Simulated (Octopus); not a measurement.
# BBr3 (SMILES BrB(Br)Br), step by step

Aim: a series of 10 runs (PBEsol, PZ81 LDA) of BBr3. The setting varied is the grid spacing, box margin. 

Program for the calculation: Octopus 16.4.

6 further runs of the same task are left out: 6 set aside as unsound or not needed. Runs told in other sessions of the task aren't counted.

## 1. The system as given

The species is BBr3 (4 atoms), meant as a singlet with charge 0. SMILES: `BrB(Br)Br`. The shape is that of a PBE0-D4/def2-TZVP optimisation.

Bond lengths: Br1–B2 1.896 Å, B2–Br3 1.896 Å, B2–Br4 1.896 Å. Angles: Br1–B2–Br3 120.0°, Br1–B2–Br4 120.0°, Br3–B2–Br4 120.0°.

## 2. Energy and forces at PBEsol (scalar, in the pseudopotentials, pseudodojo_pbesol potentials, box margin 4 angstrom, extra states 0, grid spacing 0.221 angstrom, mix field default) (run 1)

Run with:

```console
$ OMP_NUM_THREADS=1 octopus > gs.log
```

Standard output:

```text
Version                : 16.4
************************** Calculation Mode **************************
Input: [CalculationMode = gs]
Input: [SpinComponents = unpolarized]
******************************* Space ********************************
Octopus will run in 3 dimension(s).
Octopus will treat the system as periodic in 0 dimension(s).
Input: [AllElectronType = no]
Input: [PseudopotentialSet = pseudodojo_pbesol]
Reading Coordinates from Coordinates block
****************************** Species *******************************
  Species 'Br'
    type             : pseudopotential
    file format      : UPF2
    valence charge   : 7.0
    atomic number    :  35
    form on file     : kleinman-bylander
    lmax             : 2
    llocal           : -1
    projectors per l : 2
    total projectors : 6
    application form : kleinman-bylander
    orbitals         :  4
    bound orbitals   :  4
  Species 'B'
    type             : pseudopotential
    file format      : UPF2
    valence charge   : 3.0
    atomic number    :   5
    form on file     : kleinman-bylander
    lmax             : 1
    llocal           : -1
    projectors per l : 2
    total projectors : 4
    application form : kleinman-bylander
    orbitals         :  4
    bound orbitals   :  4
Refinement of some symmetry elements was terminated before convergence was reached.
Some symmetry elements may remain unidentified.
***************************** Symmetries *****************************
Symmetry elements : (C3) 3*(C2) (S3) 4*(sigma)
Symmetry group    : D3h
Input: [CurvMethod = curv_affine]
Input: [DerivativesStencil = stencil_star]
Input: [SmearingFunction = semiconducting]
Input: [SymmetrizeDensity = no]
******************************* States *******************************
Total electronic charge  =       24.000
Number of states         =       12
States block-size        =        4
************************** Parallelization ***************************
Info: Octopus will run in *serial*
******************************** Grid ********************************
Simulation Box:
  Type = minimum
  Radius  [A] =   4.000
Main mesh:
  Spacing [A] = ( 0.221, 0.221, 0.221)    volume/point [A^3] =      0.01079
  # inner mesh =      49926
  # total mesh =      76688
  Grid Cutoff [eV] =   769.906690    Grid Cutoff [Ry] =    56.587103
Input: [StatesPack = yes]
Input: [StatesOrthogonalization = cholesky_serial]
Info: the XCFunctional has been selected to match the pseudopotentials
      used in the calculation.
**************************** Theory Level ****************************
Input: [TheoryLevel = kohn_sham]
Exchange-correlation:
  Exchange
    Perdew, Burke & Ernzerhof SOL (GGA)
  Correlation
    Perdew, Burke & Ernzerhof SOL (GGA)
****************************** Hartree *******************************
Input: [DressedOrbitals = no]
The chosen Poisson solver is 'interpolating scaling functions'
Input: [FilterPotentials = filter_TS]
Info: Pseudopotential for Br
  Radii for localized parts:
    local part     =  1.2 A
    non-local part =  1.5 A
    orbitals       =  4.5 A
Info: Pseudopotential for B
  Radii for localized parts:
    local part     =  1.1 A
    non-local part =  1.0 A
    orbitals       =  5.7 A
Input: [RelativisticCorrection = non_relativistic]
Input: [DFTULevel = dft_u_none]
Input: [MagneticConstrain = 0]
****************** Approximate memory requirements *******************
Mesh
  global  :       0.6 MiB
  local   :       2.3 MiB
  total   :       2.9 MiB
States
  real    :       7.0 MiB (par_kpoints + par_states + par_domains)
  complex :      14.0 MiB (par_kpoints + par_states + par_domains)
Info: Generating external potential
      done.
Input: [InteractionTiming = timing_exact]
Info: Octopus initialization completed.
Info: Starting calculation mode.
Info: Allocating ground state wave-functions
      Block       1 contains       4 states:       1 -       4
      Block       2 contains       4 states:       5 -       8
      Block       3 contains       4 states:       9 -      12
Info: Ground-state allocation done.
**************************** Eigensolver *****************************
Input: [Eigensolver = cg]
Input: [Preconditioner = pre_filter]
Input: [PreconditionerFilterFactor = 0.5000]
Input: [SubspaceDiagonalization = standard]
Input: [MixField = potential] (what to mix during SCF cycles)
Input: [MixingScheme = broyden]
Info: Mixing uses    4 steps and restarts after   20 steps.
Input: [LCAOStart = lcao_states]
Input: [LCAOScaleFactor = 1.000]
Input: [LCAOMaximumOrbitalRadius = 10.58 A]
Info: Double-precision storage for     4 extra orbitals will be allocated.
Info: Unnormalized total charge =     23.997139
Info: Renormalized total charge =     24.000000
Info: Setting up Hamiltonian.
Info: Performing initial LCAO calculation with     16 orbitals.
Info: Getting Hamiltonian matrix elements.
Eigenvalues [eV]
 #st  Spin   Eigenvalue      Occupation
   1   --   -22.168947       2.000000
   2   --   -21.177902       2.000000
   3   --   -21.177585       2.000000
   4   --   -13.021148       2.000000
   5   --   -10.763835       2.000000
   6   --   -10.763662       2.000000
   7   --    -9.646923       2.000000
   8   --    -8.337560       2.000000
   9   --    -8.337355       2.000000
  10   --    -8.211003       2.000000
  11   --    -8.210809       2.000000
  12   --    -7.643556       2.000000
Info: Ground-state restart information will be written to 'restart/gs'.
Info: SCF using real wavefunctions.
Info: Starting SCF iteration.
*********************** SCF CYCLE ITER #    1 ************************
 etot  = -1.38860005E+03 abs_ev   =  4.61E+00 rel_ev   =  1.52E-02
 ediff =        5.10E+01 abs_dens =  1.57E+00 rel_dens =  6.52E-02
Converged eigenvectors: 0
#  State  Eigenvalue [eV]  Occupation    Error
      1      -22.337684    2.000000   ( 2.2E-02)
      2      -21.284720    2.000000   ( 2.0E-02)
      3      -21.284436    2.000000   ( 2.0E-02)
      4      -13.427145    2.000000   ( 4.7E-02)
      5      -11.190662    2.000000   ( 4.5E-02)
      6      -11.190545    2.000000   ( 4.6E-02)
      7       -9.884914    2.000000   ( 3.2E-02)
      8       -8.471912    2.000000   ( 2.6E-02)
      9       -8.471742    2.000000   ( 2.6E-02)
     10       -8.280965    2.000000   ( 1.5E-02)
     11       -8.280768    2.000000   ( 1.5E-02)
     12       -7.658344    2.000000   ( 8.9E-03)
                                                                     ^
*********************** SCF CYCLE ITER #    2 ************************
 etot  = -1.38411466E+03 abs_ev   =  7.12E+00 rel_ev   =  2.40E-02
 ediff =        1.65E-01 abs_dens =  2.46E-01 rel_dens =  1.03E-02
Converged eigenvectors: 0
#  State  Eigenvalue [eV]  Occupation    Error
      1      -21.976164    2.000000   ( 3.6E-03)
      2      -20.941095    2.000000   ( 2.9E-03)
      3      -20.940964    2.000000   ( 2.9E-03)
      4      -13.155877    2.000000   ( 5.3E-03)
      5      -10.899134    2.000000   ( 7.4E-03)
      6      -10.899030    2.000000   ( 7.5E-03)
      7       -9.627212    2.000000   ( 5.0E-03)
      8       -8.176545    2.000000   ( 4.3E-03)
      9       -8.176434    2.000000   ( 4.1E-03)
     10       -8.028868    2.000000   ( 2.0E-03)
     11       -8.028678    2.000000   ( 2.0E-03)
     12       -7.355391    2.000000   ( 1.5E-03)
                                                                     ^
[eigenvalue tables of the cycles between left out]
*********************** SCF CYCLE ITER #    3 ************************
 etot  = -1.36872740E+03 abs_ev   =  7.64E+00 rel_ev   =  2.65E-02
 ediff =        5.65E-01 abs_dens =  2.69E-01 rel_dens =  1.12E-02
*********************** SCF CYCLE ITER #    4 ************************
 etot  = -1.35735412E+03 abs_ev   =  5.49E+00 rel_ev   =  1.94E-02
 ediff =        4.18E-01 abs_dens =  1.94E-01 rel_dens =  8.10E-03
*********************** SCF CYCLE ITER #    5 ************************
 etot  = -1.36807955E+03 abs_ev   =  4.63E+00 rel_ev   =  1.61E-02
 ediff =        3.94E-01 abs_dens =  2.61E-01 rel_dens =  1.09E-02
*********************** SCF CYCLE ITER #    6 ************************
 etot  = -1.36578474E+03 abs_ev   =  1.10E+00 rel_ev   =  3.83E-03
 ediff =        8.43E-02 abs_dens =  6.35E-02 rel_dens =  2.64E-03
*********************** SCF CYCLE ITER #    7 ************************
 etot  = -1.36395991E+03 abs_ev   =  6.23E-01 rel_ev   =  2.18E-03
 ediff =        6.71E-02 abs_dens =  5.52E-02 rel_dens =  2.30E-03
*********************** SCF CYCLE ITER #    8 ************************
 etot  = -1.36454895E+03 abs_ev   =  2.75E-01 rel_ev   =  9.60E-04
 ediff =        2.16E-02 abs_dens =  1.62E-02 rel_dens =  6.76E-04
*********************** SCF CYCLE ITER #    9 ************************
 etot  = -1.36465413E+03 abs_ev   =  2.04E-02 rel_ev   =  7.12E-05
 ediff =        3.87E-03 abs_dens =  3.69E-03 rel_dens =  1.54E-04
*********************** SCF CYCLE ITER #   10 ************************
 etot  = -1.36458213E+03 abs_ev   =  3.23E-02 rel_ev   =  1.13E-04
 ediff =        2.65E-03 abs_dens =  1.92E-03 rel_dens =  7.98E-05
*********************** SCF CYCLE ITER #   11 ************************
 etot  = -1.36455392E+03 abs_ev   =  6.41E-03 rel_ev   =  2.24E-05
 ediff =        1.04E-03 abs_dens =  1.27E-03 rel_dens =  5.30E-05
*********************** SCF CYCLE ITER #   12 ************************
 etot  = -1.36459964E+03 abs_ev   =  1.96E-02 rel_ev   =  6.84E-05
 ediff =        1.68E-03 abs_dens =  1.16E-03 rel_dens =  4.81E-05
*********************** SCF CYCLE ITER #   13 ************************
 etot  = -1.36460592E+03 abs_ev   =  8.85E-04 rel_ev   =  3.09E-06
 ediff =        2.31E-04 abs_dens =  3.15E-04 rel_dens =  1.31E-05
*********************** SCF CYCLE ITER #   14 ************************
 etot  = -1.36460112E+03 abs_ev   =  2.24E-03 rel_ev   =  7.82E-06
 ediff =        1.76E-04 abs_dens =  1.07E-04 rel_dens =  4.47E-06
*********************** SCF CYCLE ITER #   15 ************************
 etot  = -1.36460075E+03 abs_ev   =  8.14E-05 rel_ev   =  2.84E-07
 ediff =        1.39E-05 abs_dens =  1.93E-05 rel_dens =  8.03E-07
Converged eigenvectors: 0
#  State  Eigenvalue [eV]  Occupation    Error
      1      -21.480435    2.000000   ( 1.5E-06)
      2      -20.494153    2.000000   ( 1.0E-06)
      3      -20.494092    2.000000   ( 3.4E-07)
      4      -12.718450    2.000000   ( 2.1E-06)
      5      -10.445249    2.000000   ( 1.7E-06)
      6      -10.445152    2.000000   ( 1.6E-06)
      7       -9.248918    2.000000   ( 3.5E-07)
      8       -7.771672    2.000000   ( 1.1E-06)
      9       -7.771604    2.000000   ( 7.7E-07)
     10       -7.704138    2.000000   ( 7.6E-07)
     11       -7.704006    2.000000   ( 5.2E-07)
     12       -6.956078    2.000000   ( 6.8E-07)
                                                                     ^
*********************** SCF CYCLE ITER #   16 ************************
 etot  = -1.36460140E+03 abs_ev   =  2.73E-04 rel_ev   =  9.55E-07
 ediff =        2.42E-05 abs_dens =  1.65E-05 rel_dens =  6.86E-07
Converged eigenvectors: 0
#  State  Eigenvalue [eV]  Occupation    Error
      1      -21.480450    2.000000   ( 9.9E-07)
      2      -20.494164    2.000000   ( 7.5E-07)
      3      -20.494103    2.000000   ( 2.8E-07)
      4      -12.718464    2.000000   ( 1.5E-06)
      5      -10.445263    2.000000   ( 1.3E-06)
      6      -10.445167    2.000000   ( 1.2E-06)
      7       -9.248933    2.000000   ( 1.6E-07)
      8       -7.771681    2.000000   ( 7.9E-07)
      9       -7.771612    2.000000   ( 5.8E-07)
     10       -7.704146    2.000000   ( 5.9E-07)
     11       -7.704015    2.000000   ( 4.1E-07)
     12       -6.956085    2.000000   ( 5.6E-07)
                                                                     ^
Info: SCF converged in   16 iterations
** Warning:
**   Some of the states are not fully converged!
Info: Number of matrix-vector products:       1230
Octopus emitted 1 warning.
```

It took 5.4 s on 1 thread of Arm Neoverse V2, shared host; peak memory 0.072 GiB.

(Part 1 of 4 ends here.)
